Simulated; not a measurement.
**SiC3: a trial structure relaxed**

Where does this trial cell of SiC3 go when cell and atoms are let free?

Computed with an electronic-structure code (DFT PBE, scalar-relativistic, plane waves, PAW, unless a step's input says otherwise).

### Step 1. The starting structure

It takes space group R-3m (No. 166, trigonal). Conventional cell: a = 2.667 Å, b = 2.667 Å, c = 26.128 Å, α = 90.00°, β = 90.00°, γ = 120.00°. Around Si (site symmetry -3m) lie 6 C at 2.67 Å and 6 Si at 2.67 Å. Around C (site symmetry 3m) lie 9 C at 2.67 Å and 3 Si at 2.67 Å. C (site symmetry -3m) has 12 C at 2.67 Å as nearest neighbours.

Coordinates:

```
CELL_PARAMETERS angstrom
1.33336 0.76981 8.70946
-1.33336 0.76981 8.70946
0.00000 -1.53963 8.70946
ATOMIC_POSITIONS crystal
Si 0.00000 0.00000 0.00000
C 0.75000 0.75000 0.75000
C 0.25000 0.25000 0.25000
C 0.50000 0.50000 0.50000
```


### Step 2. The guess as it stands, on a coarse mesh

Input file input.yaml:

```yaml
crystal:
  lattice:
    - [1.33335849, 0.76981488, 8.70946118]
    - [-1.33335849, 0.76981488, 8.70946118]
    - [0.0, -1.53962977, 8.70946118]
  atoms:
    - { symbol: Si, position: [0.0, 0.0, 0.0] }
    - { symbol: C, position: [0.75, 0.75, 0.75] }
    - { symbol: C, position: [0.25, 0.25, 0.25] }
    - { symbol: C, position: [0.5, 0.5, 0.5] }
basis:
  ecutwfc: 420
kpoints:
  mp_grid: { grid: [6, 6, 6] }
hamiltonian:
  xc: pbe
scf:
  occupations: { method: gaussian, width: 0.1 }
  lower_state_search: "off"
output:
  forces: true
  stress: true
  eigenvalues: true
```

On the command line:

```bash
dft run input.yaml --threads 1 --pin off --max-ram 2560MiB --backend cpu --events-out ev --progress --plain --runs-dir out
```

Output, shortened:

```text
Warning: RAYON_NUM_THREADS=1 ignored (pool sized by the plan → 1); use --threads N
[...]
Pseudopotentials: kind: paw
Pseudopotential: Si, paw, valence charge 4, recommended cutoff 420 eV (normal), Si.paw
Pseudopotential: C, paw, valence charge 4, recommended cutoff 420 eV (normal), C.paw
Functional definition: PBE
[...]
Crystal: 4 atoms, lattice volume = 53.638 Å³
Basis set: ecut = 420 eV, 1073 PW (Γ), FFT grids on a1−a3, a2−a3, a3, exchange–correlation on 36×36×120 points (8 copies of the dense FFT grid, shifted against one another)
Bands: 12, of which v1, the nominal top of the filled ones, is band 8 counted from 1 (7 counted from 0)
Symmetry: 12 space group operations
[...]
SCF converged after 8 iterations
Free energy (F): -1372.303841 eV
[...]
E sigma→0 (E₀):  -1372.296137 eV
Entropy (-TS):   -0.015408 eV (-3.852 meV/atom)
Fermi energy:    5.169015 eV
[...]
--- Forces (eV/Å), atoms counted from 1 ---
  atom   1  Si     0.00000000    -0.00000000    -0.00000000
  atom   2  C      0.00000000     0.00000000    -0.08543213
  atom   3  C      0.00000000    -0.00000000     0.08543213
  atom   4  C      0.00000000    -0.00000000    -0.00000000
[...]
--- Stress (GPa, compression-positive) ---
      -18.886418       0.000000      -0.000000
        0.000000     -18.886418       0.000000
        0.000000       0.000000     -30.018200
  P = ⅓ Tr σ = -22.5970 GPa (-225.970 kbar)
--- Band table (eV; the first three rows and the last of 32) ---
  k-point 0: bands = ["-8.3058", "-6.5778", "-6.2960", "-2.9805", "0.3239", "5.6409", "6.1457", "8.6106", "8.6106", "8.8311", "8.8311", "9.1684"]
[...]
```

It took 0.53 s on 1 thread of AMD EPYC 9B45 (Zen 5), shared host; peak memory 0.35 GiB.

The probe gives pressure -22.6 GPa, largest force 0.09 eV/Å, gap on this mesh none (metal). A cheap, loose relaxation comes first.

### Step 3. Spin check on a coarse mesh

input.yaml: that of step 2 with these lines changed.

```diff
@@ -7,5 +7,5 @@
     - { symbol: Si, position: [0.0, 0.0, 0.0] }
-    - { symbol: C, position: [0.75, 0.75, 0.75] }
-    - { symbol: C, position: [0.25, 0.25, 0.25] }
-    - { symbol: C, position: [0.5, 0.5, 0.5] }
+    - { symbol: C, position: [0.75, 0.75, 0.75], spin: 1.0 }
+    - { symbol: C, position: [0.25, 0.25, 0.25], spin: 1.0 }
+    - { symbol: C, position: [0.5, 0.5, 0.5], spin: 1.0 }
 basis:
@@ -23 +23,4 @@
   eigenvalues: true
+  populations: true
+magnetization:
+  spin_polarized: true
```

On the command line:

```bash
dft run input.yaml --threads 1 --pin off --max-ram 2560MiB --backend cpu --events-out ev --progress --plain --runs-dir out
```

Output, shortened:

```text
[...]
SCF converged after 24 iterations
Magnetization: 0.0000 μB (8.0000 up, 8.0000 down)
Absolute magnetization: 0.0000 μB (∫|ρ↑−ρ↓|, with the PAW one-centre terms)
Spin contamination: 0.0000 ħ² per cell (⟨S²⟩ above its minimum at these occupations)
[...]
--- Band table (eV; the first three rows and the last of 64) ---
  k-point 0 ↑: bands = ["-8.3059", "-6.5778", "-6.2959", "-2.9805", "0.3239", "5.6409", "6.1457", "8.6107", "8.6107", "8.8311", "8.8311", "9.1685", "9.1685", "10.8924"]
[...]
--- Löwdin populations: 4 sites ---
  site symbol       q [e]    m [muB]
     0     Si      3.5911    -0.0000
     1      C      4.1522     0.0000
     2      C      4.1522     0.0000
     3      C      3.9824     0.0000
  spilling = 0.007630 (of n_electrons = 16.000000)
```

Run time: 2.2 s. Hardware: 1 thread of AMD EPYC 9B45 (Zen 5), shared host; peak memory 0.37 GiB.

By site:

| atom | Löwdin electrons |
| --- | --- |
| Si1 | 3.59 |
| C2 | 4.15 |
| C3 | 4.15 |
| C4 | 3.98 |

The same cell is solved with trial moments on C. The largest site moment that stays is 0.00 μB and the cell's total 0.00 μB. The workflow keeps spin only above 0.25 μB on a site, so the next run goes without spin.

(Continued in part 2 of 4.)
